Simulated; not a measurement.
# Ba3Sc: a trial structure relaxed

Where does Ba3Sc go from the start given, Li3N type (P6/mmm, No. 191)?

Program: an electronic-structure code. Level of theory: DFT PBE, scalar-relativistic, plane waves, PAW. These are calculated values, not measurements.

## Step 1: The structure to begin with

It takes space group P6/mmm (No. 191, hexagonal). The conventional cell has a = 5.331 Å, b = 5.331 Å, c = 5.626 Å, α = 90.00°, β = 90.00°, γ = 120.00°. Around Ba (site symmetry 6/mmm) lie 2 Sc at 2.81 Å. Around Ba (site symmetry -6m2) lie 3 Ba at 3.08 Å and 3 Sc at 3.08 Å. Sc (site symmetry 6/mmm) has 8 Ba at 2.81 to 3.08 Å as nearest neighbours.

Coordinates:

```xyz
4
Lattice="5.3308 0.0000 0.0000 -2.6654 4.6166 0.0000 0.0000 0.0000 5.6261" Properties=species:S:1:pos:R:3 pbc="T T T"
Ba    0.0000    0.0000    2.8131
Ba    0.0000    3.0777    0.0000
Ba    2.6654    1.5389    0.0000
Sc    0.0000    0.0000    0.0000
```

This is candidate A: Li3N type (P6/mmm, No. 191).

## Step 2: A first look at the start (candidate A)

The input, input.yaml:

```yaml
crystal:
  lattice:
    - [5.3308063803, 0.0, 0.0]
    - [-2.6654031902, 4.6166137481, 0.0]
    - [0.0, 0.0, 5.6261129509]
  atoms:
    - { symbol: Ba, position: [0.0, 0.0, 0.5] }
    - { symbol: Ba, position: [0.3333333333, 0.6666666667, 0.0] }
    - { symbol: Ba, position: [0.6666666667, 0.3333333333, 0.0] }
    - { symbol: Sc, position: [0.0, 0.0, 0.0] }
basis:
  ecutwfc: 420
kpoints:
  mp_grid: { grid: [6, 6, 4] }
hamiltonian:
  xc: pbe
scf:
  occupations: { method: gaussian, width: 0.1 }
  lower_state_search: "off"
output:
  forces: true
  stress: true
  eigenvalues: true
```

On the command line:

```sh
$ dft run input.yaml --threads 1 --pin off --max-ram 2560MiB --backend cpu --events-out ev --progress --plain --runs-dir out
```

The log of the run, cut to the lines that bear on the results:

```text
Warning: RAYON_NUM_THREADS=1 ignored (pool sized by the plan → 1); use --threads N
[...]
Pseudopotentials: kind: paw
Pseudopotential: Ba, paw, valence charge 10, recommended cutoff 420 eV (normal), Ba.paw
Pseudopotential: Sc, paw, valence charge 11, recommended cutoff 420 eV (normal), Sc.paw
Functional definition: PBE
[...]
Crystal: 4 atoms, lattice volume = 138.460 Å³
Basis set: ecut = 420 eV, 2653 PW (Γ), exchange–correlation on 72×72×80 points (8 copies of the dense FFT grid, shifted against one another)
Bands: 25, of which v1, the nominal top of the filled ones, is band 21 counted from 1 (20 counted from 0)
Symmetry: 24 space group operations
Space group: P6/mmm (ITA 191), of the structure as read, at distance tolerance 5.2e-5 Å
k-points: 21 of 144
[...]
SCF iter   1: F=—  HF=-19979.170656 eV  |F-HF|=—  |Δ(HF+E_count)|=         —  Δρ=5.36e-3  dr2=7.32e-2  ethr=1.77e-3  ⟨swp⟩=6.5  Hψ=2733  notcnv=0
[...]
SCF iter   7: F=-19979.157925 eV  HF=-19979.157925 eV  |F-HF|=2.68e-8  |Δ(HF+E_count)|=   5.64e-8  Δρ=5.02e-6  dr2=7.41e-8  ethr=2.44e-10  ⟨swp⟩=5.2  Hψ=2752  notcnv=0
[...]
SCF converged after 7 iterations
Free energy (F): -19979.157925 eV
[...]
E sigma→0 (E₀):  -19979.142045 eV
Entropy (-TS):   -0.031760 eV (-7.940 meV/atom)
Fermi energy:    10.233113 eV
[...]
--- Forces (eV/Å), atoms counted from 1 ---
  atom   1  Ba    -0.00000000     0.00000000     0.00000000
  atom   2  Ba    -0.00000000    -0.00000000     0.00000000
  atom   3  Ba     0.00000000     0.00000000     0.00000000
  atom   4  Sc     0.00000000    -0.00000000     0.00000000
[...]
--- Stress (GPa, compression-positive) ---
       14.279394      -0.000000       0.000000
       -0.000000      14.279394       0.000000
        0.000000       0.000000       9.568719
  P = ⅓ Tr σ = 12.7092 GPa (127.092 kbar)
--- Band table (eV; the first three rows and the last of 21) ---
  k-point 0: bands = ["-38.6881", "-18.2159", "-17.8776", "-17.5592", "-17.4932", "-17.4932", "-17.1106", "-4.5844", "-4.5844", "-3.7172", "-3.1139", "-3.1139", "-2.9646", "-2.3320", "-1.9818", "-1.9818", "7.7057", "9.2086", "9.3665", "9.3665", "10.4193", "11.1874", "11.1874", "11.7172", "11.7172"]
[...]
```

Wall time 5.5 s (1 thread of Arm Neoverse V1, shared host); peak memory 0.39 GiB.

Read-out: pressure 12.7 GPa, largest force 0.00 eV/Å, gap on this mesh none (metal). Stress or forces are large, so a loose relaxation on a coarse mesh comes first.

## Step 3: Rough relaxation on the coarse mesh (candidate A)

input.yaml: that of step 2 with these lines changed.

```diff
@@ -23 +23,6 @@
   eigenvalues: true
+relax:
+  adjacent_minimum: "off"
+  f_tol: 0.04
+  max_steps: 70
+  cell: { stress_tol: 0.4 }
```

On the command line:

```sh
$ dft run input.yaml --threads 1 --pin off --max-ram 2560MiB --backend cpu --events-out ev --progress --plain --runs-dir out
```

The log of the run:

```text
Warning: RAYON_NUM_THREADS=1 ignored (pool sized by the plan → 1); use --threads N
Engine: dft, aarch64-unknown-linux-gnu
[... 4 set-up lines as earlier in the session ...]
  parameter kappa = 0.804
  parameter beta = 0.06672455060314922
  exchange = pbe_x(kappa = kappa, mu = beta*pi^2/3)
  correlation = pbe_c(beta = beta)
Crystal: 4 atoms, lattice volume = 138.460 Å³
Basis set: ecut = 420 eV, 2653 PW (Γ), exchange–correlation on 72×72×80 points (8 copies of the dense FFT grid, shifted against one another)
Bands: 25, of which v1, the nominal top of the filled ones, is band 21 counted from 1 (20 counted from 0)
[... 2 set-up lines as earlier in the session ...]
k-points: 21 of 144
Non-local potential: Ba, projectors of the file, l = 0: 3, l = 1: 2, l = 2: 2, l = 3: 2
Non-local potential: Sc, projectors of the file, l = 0: 3, l = 1: 2, l = 2: 3, l = 3: 1
PAW form: soft (Blöchl's): semilocal exchange-correlation on the pseudo side does not see the compensation charge
PAW one-centre angular grid: Ba, 194 points (default); XC on 64 Gauss nodes
PAW one-centre angular grid: Sc, 590 points (default); XC on 64 Gauss nodes
Initial density: superposition of atomic densities (neutral atoms: chi_scale 0, normalization atom), corrected by the library's trained network
Initial wavefunctions: pseudopotential atomic-orbital guess
Functional: x = pbe(κ = 0.804, μ = 0.2195149727645171), c = pbe(β = 0.06672455060314922)
SCF iter   1: F=—  HF=-19979.170655 eV  |F-HF|=—  |Δ(HF+E_count)|=         —  Δρ=5.36e-3  dr2=7.32e-2  ethr=1.77e-3  ⟨swp⟩=6.5  Hψ=2733  notcnv=0
preconditioner: auto → Kerker (q_TF=auto, 2.227 Å⁻¹)  [metal: Δε(μ)=0.008 eV  Ē_g=9.923 eV  σ=0.100 eV  W_gap=0.05  n_scr=20 (ndim 8)  ℏωp=16.4 eV  f_vac=0.000  D(μ)=6.39/eV (n_scr^D=58)]
SCF iter   2: F=—  HF=-19979.160100 eV  |F-HF|=—  |Δ(HF+E_count)|=   1.06e-2  Δρ=2.92e-3  dr2=2.59e-2  ethr=1.78e-4  ⟨swp⟩=1.9  Hψ=742  notcnv=0
SCF iter   3: F=—  HF=-19979.157742 eV  |F-HF|=—  |Δ(HF+E_count)|=   2.36e-3  Δρ=8.78e-4  dr2=1.51e-3  ethr=6.33e-5  ⟨swp⟩=2.0  Hψ=612  notcnv=0
SCF iter   4: F=—  HF=-19979.157845 eV  |F-HF|=—  |Δ(HF+E_count)|=   1.03e-4  Δρ=2.90e-4  dr2=1.85e-4  ethr=3.68e-6  ⟨swp⟩=2.4  Hψ=916  notcnv=0
SCF iter   5: F=—  HF=-19979.157900 eV  |F-HF|=—  |Δ(HF+E_count)|=   5.52e-5  Δρ=7.69e-5  dr2=1.61e-5  ethr=4.50e-7  ⟨swp⟩=2.0  Hψ=627  notcnv=0
SCF iter   6: F=—  HF=-19979.157925 eV  |F-HF|=—  |Δ(HF+E_count)|=   2.47e-5  Δρ=2.47e-5  dr2=2.34e-6  ethr=3.93e-8  ⟨swp⟩=2.3  Hψ=883  notcnv=0
SCF iter   7: F=-19979.157925 eV  HF=-19979.157925 eV  |F-HF|=2.67e-8  |Δ(HF+E_count)|=   5.66e-8  Δρ=5.02e-6  dr2=7.40e-8  ethr=2.44e-10  ⟨swp⟩=5.3  Hψ=2754  notcnv=0
SCF 1 converged in 7 iterations: F = -19979.157925 eV  dr2 = 7.40e-8
relax step   1: F+E_penalty+E_count = -19979.15792492 eV  Δ(F+E_penalty+E_count) = +0.000e0 eV  max|allowed force component| = 1.850e-17 eV/Å  Δτ_max = 0.0000 Å  P = +12.709 GPa  Ω = 138.460 Å³  (7 SCF iters, dr2 threshold 1.00e-7 eV, accepted)
Crystal: 4 atoms, lattice volume = 157.185 Å³
Basis set: ecut = 420 eV, 3091 PW (Γ), exchange–correlation on 72×72×80 points (8 copies of the dense FFT grid, shifted against one another)
Initial density: handed on by an earlier stage of this run
Initial wavefunctions: those handed on with the density
SCF iter   1: F=—  HF=-19980.560987 eV  |F-HF|=—  |Δ(HF+E_count)|=         —  Δρ=1.44e-2  dr2=1.44e0  ethr=3.10e-3  ⟨swp⟩=7.9  Hψ=2719  notcnv=0
preconditioner: auto → Kerker (q_TF=auto, 2.181 Å⁻¹)  [metal: Δε(μ)=0.004 eV  Ē_g=9.917 eV  σ=0.100 eV  W_gap=0.02  n_scr=22 (ndim 8)  ℏωp=15.4 eV  f_vac=0.000  D(μ)=5.75/eV (n_scr^D=52)]
SCF iter   2: F=—  HF=-19980.406941 eV  |F-HF|=—  |Δ(HF+E_count)|=   1.54e-1  Δρ=6.96e-3  dr2=1.42e-1  ethr=3.10e-3  ⟨swp⟩=3.2  Hψ=1050  notcnv=0
SCF iter   3: F=—  HF=-19980.382134 eV  |F-HF|=—  |Δ(HF+E_count)|=   2.48e-2  Δρ=3.29e-3  dr2=4.79e-2  ethr=3.47e-4  ⟨swp⟩=2.0  Hψ=892  notcnv=0
SCF iter   4: F=—  HF=-19980.371599 eV  |F-HF|=—  |Δ(HF+E_count)|=   1.05e-2  Δρ=6.62e-4  dr2=2.05e-3  ethr=1.17e-4  ⟨swp⟩=2.2  Hψ=886  notcnv=0
SCF iter   5: F=—  HF=-19980.371330 eV  |F-HF|=—  |Δ(HF+E_count)|=   2.69e-4  Δρ=2.04e-4  dr2=1.35e-4  ethr=5.00e-6  ⟨swp⟩=2.1  Hψ=860  notcnv=0
SCF iter   6: F=—  HF=-19980.371336 eV  |F-HF|=—  |Δ(HF+E_count)|=   5.47e-6  Δρ=8.48e-5  dr2=2.36e-5  ethr=3.29e-7  ⟨swp⟩=2.2  Hψ=950  notcnv=0
SCF iter   7: F=—  HF=-19980.371338 eV  |F-HF|=—  |Δ(HF+E_count)|=   2.64e-6  Δρ=2.18e-5  dr2=1.27e-6  ethr=5.75e-8  ⟨swp⟩=2.3  Hψ=918  notcnv=0
SCF iter   8: F=-19980.371339 eV  HF=-19980.371339 eV  |F-HF|=2.99e-8  |Δ(HF+E_count)|=   5.29e-7  Δρ=6.20e-6  dr2=8.81e-8  ethr=9.76e-10  ⟨swp⟩=8.9  Hψ=3250  notcnv=0
SCF 2 converged in 8 iterations: F = -19980.371339 eV  dr2 = 8.81e-8
relax step   2: F+E_penalty+E_count = -19980.37133874 eV  Δ(F+E_penalty+E_count) = -1.213e0 eV  max|allowed force component| = 2.024e-17 eV/Å  Δτ_max = 0.0000 Å  P = +7.922 GPa  Ω = 157.185 Å³  energy of the carried Pulay correction = -7.575e-4 eV  (8 SCF iters, dr2 threshold 4.00e-7 eV, accepted)
Crystal: 4 atoms, lattice volume = 178.577 Å³
Basis set: ecut = 420 eV, 3465 PW (Γ), exchange–correlation on 72×72×80 points (8 copies of the dense FFT grid, shifted against one another)
iter 1 solved again at ethr=2.47e-3 eV; its pass at ethr=3.10e-3 eV (dr2=1.01e0 eV) is discarded
SCF iter   1: F=—  HF=-19981.339755 eV  |F-HF|=—  |Δ(HF+E_count)|=         —  Δρ=1.12e-2  dr2=1.02e0  ethr=2.47e-3  ⟨swp⟩=1.5  Hψ=3513  notcnv=0
preconditioner: auto → Kerker (q_TF=auto, 2.135 Å⁻¹)  [metal: Δε(μ)=0.043 eV  Ē_g=1.328 eV  σ=0.100 eV  W_gap=0.24  n_scr=22 (ndim 8)  ℏωp=8.3 eV  f_vac=0.000  D(μ)=7.18/eV (n_scr^D=70)]
SCF iter   2: F=—  HF=-19981.232471 eV  |F-HF|=—  |Δ(HF+E_count)|=   1.07e-1  Δρ=5.73e-3  dr2=1.19e-1  ethr=2.47e-3  ⟨swp⟩=3.8  Hψ=1024  notcnv=0
SCF iter   3: F=—  HF=-19981.214382 eV  |F-HF|=—  |Δ(HF+E_count)|=   1.81e-2  Δρ=2.84e-3  dr2=4.54e-2  ethr=2.91e-4  ⟨swp⟩=2.1  Hψ=862  notcnv=0
SCF iter   4: F=—  HF=-19981.206549 eV  |F-HF|=—  |Δ(HF+E_count)|=   7.83e-3  Δρ=9.37e-4  dr2=8.24e-3  ethr=1.11e-4  ⟨swp⟩=2.3  Hψ=928  notcnv=0
SCF iter   5: F=—  HF=-19981.205395 eV  |F-HF|=—  |Δ(HF+E_count)|=   1.15e-3  Δρ=3.25e-4  dr2=5.07e-4  ethr=2.01e-5  ⟨swp⟩=2.1  Hψ=719  notcnv=0
SCF iter   6: F=—  HF=-19981.205325 eV  |F-HF|=—  |Δ(HF+E_count)|=   6.95e-5  Δρ=7.24e-5  dr2=2.35e-5  ethr=1.24e-6  ⟨swp⟩=2.2  Hψ=960  notcnv=0
SCF iter   7: F=—  HF=-19981.205319 eV  |F-HF|=—  |Δ(HF+E_count)|=   6.95e-6  Δρ=2.53e-5  dr2=1.43e-6  ethr=5.74e-8  ⟨swp⟩=2.1  Hψ=960  notcnv=0
SCF iter   8: F=-19981.205319 eV  HF=-19981.205319 eV  |F-HF|=3.34e-8  |Δ(HF+E_count)|=   3.77e-7  Δρ=8.09e-6  dr2=1.13e-7  ethr=9.76e-10  ⟨swp⟩=10.1  Hψ=3388  notcnv=0
SCF 3 converged in 8 iterations: F = -19981.205319 eV  dr2 = 1.13e-7
relax step   3: F+E_penalty+E_count = -19981.20531887 eV  Δ(F+E_penalty+E_count) = -8.340e-1 eV  max|allowed force component| = 1.850e-17 eV/Å  Δτ_max = 0.0000 Å  P = +4.674 GPa  Ω = 178.577 Å³  energy of the carried Pulay correction = -1.515e-3 eV  (8 SCF iters, dr2 threshold 4.00e-7 eV, accepted)
[... 14 lines left out ...]
relax step   4: F+E_penalty+E_count = -19981.71126364 eV  Δ(F+E_penalty+E_count) = -5.059e-1 eV  max|allowed force component| = 8.095e-18 eV/Å  Δτ_max = 0.0000 Å  P = +2.341 GPa  Ω = 201.992 Å³  energy of the carried Pulay correction = -2.237e-3 eV  (9 SCF iters, dr2 threshold 4.00e-7 eV, accepted)
[... 14 lines left out ...]
relax step   5: F+E_penalty+E_count = -19981.93885388 eV  Δ(F+E_penalty+E_count) = -2.276e-1 eV  max|allowed force component| = 4.973e-17 eV/Å  Δτ_max = 0.0000 Å  P = +0.513 GPa  Ω = 228.338 Å³  energy of the carried Pulay correction = -2.942e-3 eV  (9 SCF iters, dr2 threshold 4.00e-7 eV, accepted)
[... 13 lines left out ...]
relax step   6: F+E_penalty+E_count = -19981.95301887 eV  Δ(F+E_penalty+E_count) = -1.416e-2 eV  max|allowed force component| = 5.320e-17 eV/Å  Δτ_max = 0.0000 Å  P = +0.007 GPa  Ω = 237.164 Å³  energy of the carried Pulay correction = -3.158e-3 eV  (8 SCF iters, dr2 threshold 4.00e-7 eV, accepted)
[... 12 lines left out ...]
relax step   7: F+E_penalty+E_count = -19982.03536559 eV  Δ(F+E_penalty+E_count) = -8.235e-2 eV  max|allowed force component| = 5.204e-17 eV/Å  Δτ_max = 0.0000 Å  P = +0.544 GPa  Ω = 237.164 Å³  stress off target by 5.61e-1 GPa  SCF on the basis re-selected at this cell (its energy is not comparable with the rows above)  (7 SCF iters)
[... 13 lines left out ...]
relax step   8: F+E_penalty+E_count = -19982.05686962 eV  Δ(F+E_penalty+E_count) = -2.150e-2 eV  max|allowed force component| = 1.966e-17 eV/Å  Δτ_max = 0.0000 Å  P = +0.199 GPa  Ω = 246.687 Å³  energy of the carried Pulay correction = -2.198e-4 eV  (7 SCF iters, dr2 threshold 4.00e-7 eV, accepted)
iter 1 solved again at ethr=4.62e-7 eV; its pass at ethr=3.10e-3 eV (dr2=1.89e-4 eV) is discarded
SCF iter   1: F=—  HF=-19982.057116 eV  |F-HF|=—  |Δ(HF+E_count)|=         —  Δρ=2.06e-5  dr2=3.07e-7  ethr=4.62e-7  ⟨swp⟩=3.9  Hψ=4510  notcnv=0
eigensolver tolerance schedule: the retry pair's looser diagonalisation over-reported the residual by 616.36 of it (diagonalisation noise at 0.10 of the residual, at the tolerance the schedule requests for it); recorded, not acted on — ethr = c·dr2/N_el stays at c = 1.0e-1
preconditioner: auto → Kerker (q_TF=auto, 2.023 Å⁻¹)  [metal: Δε(μ)=0.023 eV  Ē_g=1.186 eV  σ=0.100 eV  W_gap=0.13  n_scr=28 (ndim 8)  ℏωp=7.1 eV  f_vac=0.000  D(μ)=13.51/eV (n_scr^D=144)]
SCF iter   2: F=—  HF=-19982.057067 eV  |F-HF|=—  |Δ(HF+E_count)|=   4.99e-5  Δρ=1.14e-5  dr2=9.89e-8  ethr=7.48e-10  ⟨swp⟩=2.9  Hψ=1124  notcnv=0
SCF iter   3: F=—  HF=-19982.057067 eV  |F-HF|=—  |Δ(HF+E_count)|=   6.36e-7  Δρ=5.19e-6  dr2=1.23e-7  ethr=2.41e-10  ⟨swp⟩=2.0  Hψ=973  notcnv=0
SCF iter   4: F=—  HF=-19982.057067 eV  |F-HF|=—  |Δ(HF+E_count)|=   3.82e-8  Δρ=1.53e-6  dr2=1.21e-8  ethr=2.41e-10  ⟨swp⟩=2.0  Hψ=609  notcnv=0
SCF iter   5: F=—  HF=-19982.057067 eV  |F-HF|=—  |Δ(HF+E_count)|=   1.33e-8  Δρ=7.38e-7  dr2=4.13e-9  ethr=2.96e-11  ⟨swp⟩=2.0  Hψ=591  notcnv=0
SCF iter   6: F=-19982.057067 eV  HF=-19982.057067 eV  |F-HF|=6.55e-11  |Δ(HF+E_count)|=   1.94e-9  Δρ=1.56e-7  dr2=2.55e-10  ethr=6.24e-12  ⟨swp⟩=4.8  Hψ=1978  notcnv=0
SCF 9 converged in 6 iterations: F = -19982.057067 eV  dr2 = 2.55e-10
relax step   9: F+E_penalty+E_count = -19982.05706728 eV  Δ(F+E_penalty+E_count) = -1.977e-4 eV  max|allowed force component| = 9.252e-18 eV/Å  Δτ_max = 0.0000 Å  P = +0.198 GPa  Ω = 246.687 Å³  stress off target by 2.05e-1 GPa  SCF on the basis re-selected at this cell (its energy is not comparable with the rows above)  (6 SCF iters)
basis re-selected at this cell: Δ(F+E_penalty+E_count) = -1.977e-4 eV, ΔP = -0.001 GPa vs the last step (what re-selecting the basis moved, of the pressure what is left beyond the Pulay correction that the steps carried, after the strain that the cell walked since its last selection, with what the two solves' SCF thresholds leave and, on support functions, any second-order correction that the steps lacked; it is no measure of the basis error at this ecutwfc). This SCF's stress stands 2.05e-1 GPa from its target on what of the cell is left free (relax.cell.stress_tol is 4.00e-1 GPa) and its largest allowed force component is 9.25e-18 eV/Å (relax.f_tol is 4.00e-2 eV/Å): within both
SCF converged after 6 iterations
Free energy (F): -19982.057067 eV
Harris-Foulkes:  -19982.057067 eV  (|F-HF|=6.55e-11)
Internal energy: -19981.989520 eV  (E = F + TS)
E sigma→0 (E₀):  -19982.023294 eV
Entropy (-TS):   -0.067547 eV (-16.887 meV/atom)
Fermi energy:    4.885144 eV
--- Per-component energies (eV) ---
  E_band       = -497.746854
  E_kinetic    = 760.829023
  E_local      = -2756.545050  (includes V_loc(G=0)·N_el)
  E_nonlocal   = 257.243685
  E_hartree    = 996.960044
  E_xc         = -602.946815
  E_vxc        = -528.810662  (∫ρ·V_xc dr)
  E_paw        = -16633.757729  (= ΣΔE_a)
  E_vpaw       = -224.384329  (= ΣTr[D̂ρ^β])
  E_aug_tail   = 0.000005  (compensation charges beyond the density's cutoff)
  E_ewald      = -2003.772684
  E_smearing   = -0.067547  (= −TS)
  E_closure    = 0.000000  (closes the sum)
  Σ components = -19982.057067   (vs F -19982.057067, Δ=0.00e0)
--- Forces (eV/Å), atoms counted from 1 ---
  atom   1  Ba     0.00000000    -0.00000000     0.00000000
  atom   2  Ba    -0.00000000     0.00000000     0.00000000
  atom   3  Ba     0.00000000    -0.00000000     0.00000000
  atom   4  Sc    -0.00000000     0.00000000     0.00000000
  max |Σ_I F_I| component: 4.63e-18 eV/Å
--- Stress (GPa, compression-positive) ---
        0.195240       0.000000       0.000000
        0.000000       0.195240       0.000000
        0.000000       0.000000       0.204615
  P = ⅓ Tr σ = 0.1984 GPa (1.984 kbar)
--- Band table (eV; the first three rows and the last of 21) ---
  k-point 0: bands = ["-45.1231", "-23.7906", "-23.7755", "-23.7755", "-23.7410", "-23.7149", "-23.5637", "-9.2320", "-9.2320", "-9.0359", "-8.9770", "-8.9770", "-8.8958", "-8.7401", "-8.5582", "-8.5582", "2.0151", "4.5359", "4.9062", "4.9062", "4.9816", "5.3124", "5.3124", "5.7615", "5.7615"]
  k-point 1: bands = ["-45.1231", "-23.8482", "-23.7755", "-23.7755", "-23.7154", "-23.6811", "-23.5637", "-9.2318", "-9.2318", "-9.0350", "-8.9759", "-8.9759", "-8.9180", "-8.7410", "-8.5600", "-8.5600", "2.2602", "4.3724", "4.9213", "4.9213", "5.2737", "5.3856", "5.3856", "5.6338", "5.6338"]
  k-point 2: bands = ["-45.1231", "-23.8792", "-23.7755", "-23.7755", "-23.7153", "-23.6485", "-23.5637", "-9.2317", "-9.2317", "-9.0330", "-8.9748", "-8.9748", "-8.9411", "-8.7418", "-8.5617", "-8.5617", "2.5946", "4.0171", "4.9337", "4.9337", "5.4709", "5.4709", "5.4948", "5.4948", "5.9611"]
  k-point 20: bands = ["-45.1231", "-23.8792", "-23.7847", "-23.7847", "-23.6484", "-23.6308", "-23.6308", "-9.3456", "-9.0177", "-8.9909", "-8.9909", "-8.9027", "-8.9027", "-8.8296", "-8.8296", "-8.4464", "3.5848", "4.2686", "4.4485", "4.4485", "4.9167", "4.9167", "5.2898", "5.2898", "6.1253"]
--- Relaxed structure (7 steps of the walk, 7 accepted, 2 SCFs on fresh bases) ---
  F+E_penalty+E_count = -19982.05706728 eV   max|allowed force component| = 9.252e-18 eV/Å   (the final SCF, on the basis selected at the relaxed cell)
  cell:  # Å, volume = 246.6868 Å³
    - [6.522780104079966, 3.5322328481772866e-11, 0.0]
    - [-3.2613900520705728, 5.648893273415293, 0.0]
    - [0.0, 0.0, 6.6949889223604755]
  atoms:
    - { symbol: Ba, position: [-6.825161436802851e-35, -4.133713582185921e-35, 0.49999999999999994] }
    - { symbol: Ba, position: [0.33333333333333326, 0.6666666666666669, 0.0] }
    - { symbol: Ba, position: [0.6666666666666667, 0.33333333333333337, 0.0] }
    - { symbol: Sc, position: [-6.525144730327155e-35, -1.0891058780995126e-34, 0.0] }
```

It took 71 s on 1 thread of Arm Neoverse V1, shared host; peak memory 0.5 GiB.

The steps of the relaxation:

```csv
step,E - E(step 1) (eV/cell),largest force component (eV/Å),pressure (GPa),volume (Å³)
1,0.0000,0.0000,12.71,138.46
2,-1.2134,0.0000,7.92,157.19
3,-2.0474,0.0000,4.67,178.58
4,-2.5533,0.0000,2.34,201.99
5,-2.7809,0.0000,0.51,228.34
6,-2.7951,0.0000,0.01,237.16
7,-2.8774,0.0000,0.54,237.16
8,-2.8989,0.0000,0.20,246.69
9,-2.8991,0.0000,0.20,246.69
```

Step 1 is the start. Steps 7, 9 each repeat the geometry before them on a plane-wave basis chosen anew, so the energy can jump there without any move.

|  | before | after | change |
| --- | --- | --- | --- |
| a (Å) | 5.331 | 6.523 | +22.4 % |
| b (Å) | 5.331 | 6.523 | +22.4 % |
| c (Å) | 5.626 | 6.695 | +19.0 % |
| volume (Å³/atom) | 34.62 | 61.67 | +78.2 % |
| shortest distance (Å) | 2.813 | 3.347 | +19.0 % |
| space group (0.01 Å) | P6/mmm | P6/mmm | same |

The run keeps the 24 symmetry operations of the start, so it could not have lowered the symmetry.

[end of part 1 of 2]
